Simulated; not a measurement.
**CH5FOSn (SMILES C[O][SnH2][F]): MP2/def2-SVP (core potential)**

Aim: the vertical ionisation energy of CH5FOSn at MP2/def2-SVP (core potential), from 2 runs. 

The results are computed with an electronic-structure code.

97 further runs of the same task are left out: 97 set aside as unsound or not needed. Runs told in other sessions of the task aren't counted.

**1. Starting point**

CH5FOSn has 9 atoms, charge 0, and is taken as a singlet. As SMILES, `C[O][SnH2][F]`. Geometry: relaxed at PBE0-D4/def2-TZVP. This is one conformer, not always the lowest.

Bond lengths: C1–O2 1.409 Å, O2–Sn3 1.945 Å, Sn3–F4 1.923 Å, C1–H5 1.093 Å, C1–H6 1.099 Å, C1–H7 1.096 Å, Sn3–H8 1.701 Å, Sn3–H9 1.692 Å. Some angles: C1–O2–Sn3 120.6°, O2–Sn3–F4 105.1°, O2–C1–H5 108.0°, O2–C1–H6 112.6°, O2–C1–H7 111.9°, O2–Sn3–H8 110.5°, O2–Sn3–H9 106.7°, F4–Sn3–H8 104.5°, F4–Sn3–H9 107.3°, H5–C1–H6 107.7°.

**2. A single-point energy at MP2/def2-SVP (core potential)**

File run.yaml:

```yaml
crystal:
  periodic: [false, false, false]
  atoms:
    - {symbol: C, position_ang: [0.518500, 1.372900, 0.070100]}
    - {symbol: O, position_ang: [0.868000, 0.081800, -0.373800]}
    - {symbol: Sn, position_ang: [-0.399500, -1.388400, -0.243800]}
    - {symbol: F, position_ang: [-0.697400, -1.629400, 1.640500]}
    - {symbol: H, position_ang: [1.313300, 2.060500, -0.231100]}
    - {symbol: H, position_ang: [-0.420600, 1.731700, -0.373400]}
    - {symbol: H, position_ang: [0.422100, 1.418200, 1.160900]}
    - {symbol: H, position_ang: [-1.916000, -0.924300, -0.859900]}
    - {symbol: H, position_ang: [0.399900, -2.769100, -0.806400]}
basis:
  gaussian: {orbitals: def2-SVP}
correlation: {method: mp2, frozen_orbitals: {C: 1, F: 1, H: 0, O: 1, Sn: 4}}
accuracy: high
```

Launch:

```
$ dft run run.yaml --threads 1 --pin off --max-ram 3480MiB --events-out events.jsonl --progress --plain --runs-dir runs
```

What it wrote:

```text
Warning: RAYON_NUM_THREADS=1 ignored (pool sized by the plan → 1); use --threads N
Functional definition: HF
  name "HF"
  exchange = exact_x
  correlation = 0
2253 factors; integrals over basis functions are off by at most 3.4e-9 eV
mean field evaluation 1: about -11649.7846 eV, gradient 4.1e1 eV
mean field evaluation 2: about -11649.9242 eV, gradient 4.2e1 eV
mean field evaluation 4: about -11653.5113 eV, gradient 2.8e0 eV
mean field evaluation 8: about -11653.5523 eV, gradient 3.1e-1 eV
mean field evaluation 16: about -11653.5526 eV, gradient 2.6e-8 eV
mean field -11653.55256855 eV, -428.2601578325 hartree, gradient 3.2e-8 eV, S^2 0.000000; 0 other end points of the search recorded, 0 dependent functions left out
7 core orbitals not correlated: weight in the atoms' cores, before any rotation towards them, 1.000 or more for the frozen orbitals, at most 0.000 for the correlated occupied ones
reference -11653.55256855 eV, -428.2601578325 hartree; 18, 18 occupied and 68, 68 virtual orbitals, 2253 factors
second order -17.20291106 eV of doubles, -0.00000000 eV of singles
Total energy: -11670.75547960 eV, -428.8923531533 hartree
```

It took 4.2 s on 1 thread of Arm Neoverse V2, shared host; peak memory 0.29 GiB.

**3. The doublet cation at the same level**

File input.yaml:

```yaml
crystal:
  periodic: [false, false, false]
  atoms:
    - {symbol: C, position_ang: [0.518500, 1.372900, 0.070100]}
    - {symbol: O, position_ang: [0.868000, 0.081800, -0.373800]}
    - {symbol: Sn, position_ang: [-0.399500, -1.388400, -0.243800]}
    - {symbol: F, position_ang: [-0.697400, -1.629400, 1.640500]}
    - {symbol: H, position_ang: [1.313300, 2.060500, -0.231100]}
    - {symbol: H, position_ang: [-0.420600, 1.731700, -0.373400]}
    - {symbol: H, position_ang: [0.422100, 1.418200, 1.160900]}
    - {symbol: H, position_ang: [-1.916000, -0.924300, -0.859900]}
    - {symbol: H, position_ang: [0.399900, -2.769100, -0.806400]}
basis:
  gaussian: {orbitals: def2-SVP}
total_charge: 1
magnetization: {spin_polarized: true, initial_magnetization: 1}
correlation: {method: mp2, frozen_orbitals: {C: 1, F: 1, H: 0, O: 1, Sn: 4}}
accuracy: high
```

Launch:

```
$ dft run input.yaml --threads 1 --pin off --max-ram 3480MiB --events-out events.jsonl --progress --plain --runs-dir runs
```

What it wrote, cut to the lines that bear on the results:

```text
Warning: RAYON_NUM_THREADS=1 ignored (pool sized by the plan → 1); use --threads N
[... 2 set-up lines as earlier in the session ...]
[...]
2254 factors; integrals over basis functions are off by at most 3.4e-9 eV
[...]
mean field -11644.36138159 eV, -427.9223879417 hartree, gradient 1.6e-8 eV, S^2 0.760324; 5 other end points of the search recorded, 0 dependent functions left out
7 core orbitals not correlated: weight in the atoms' cores, before any rotation towards them, 1.000 or more for the frozen orbitals, at most 0.000 for the correlated occupied ones
reference -11644.36138159 eV, -427.9223879417 hartree; 18, 17 occupied and 68, 69 virtual orbitals, 2254 factors
second order -15.84546580 eV of doubles, -0.00000000 eV of singles
Total energy: -11660.20684739 eV, -428.5046980694 hartree
```

It took 13 s on 1 thread of Arm Neoverse V2, shared host; peak memory 0.51 GiB.

**4. Summary of results**

At MP2/def2-SVP (core potential), 7 core orbitals frozen:

```
                                                    quantity          value
                               singlet CH5FOSn: total energy  -428.89235 Eh
singlet CH5FOSn: correlation energy (7 core orbitals frozen)     -632.2 mEh
                                doublet cation: total energy  -428.50470 Eh
 doublet cation: correlation energy (7 core orbitals frozen)     -582.3 mEh
           doublet cation: ⟨S²⟩ of the reference determinant          0.760
          vertical ionisation energy (to the doublet cation)      10.549 eV
```

**Reading.** Removing an electron at fixed nuclei costs 10.55 eV (1018 kJ/mol).
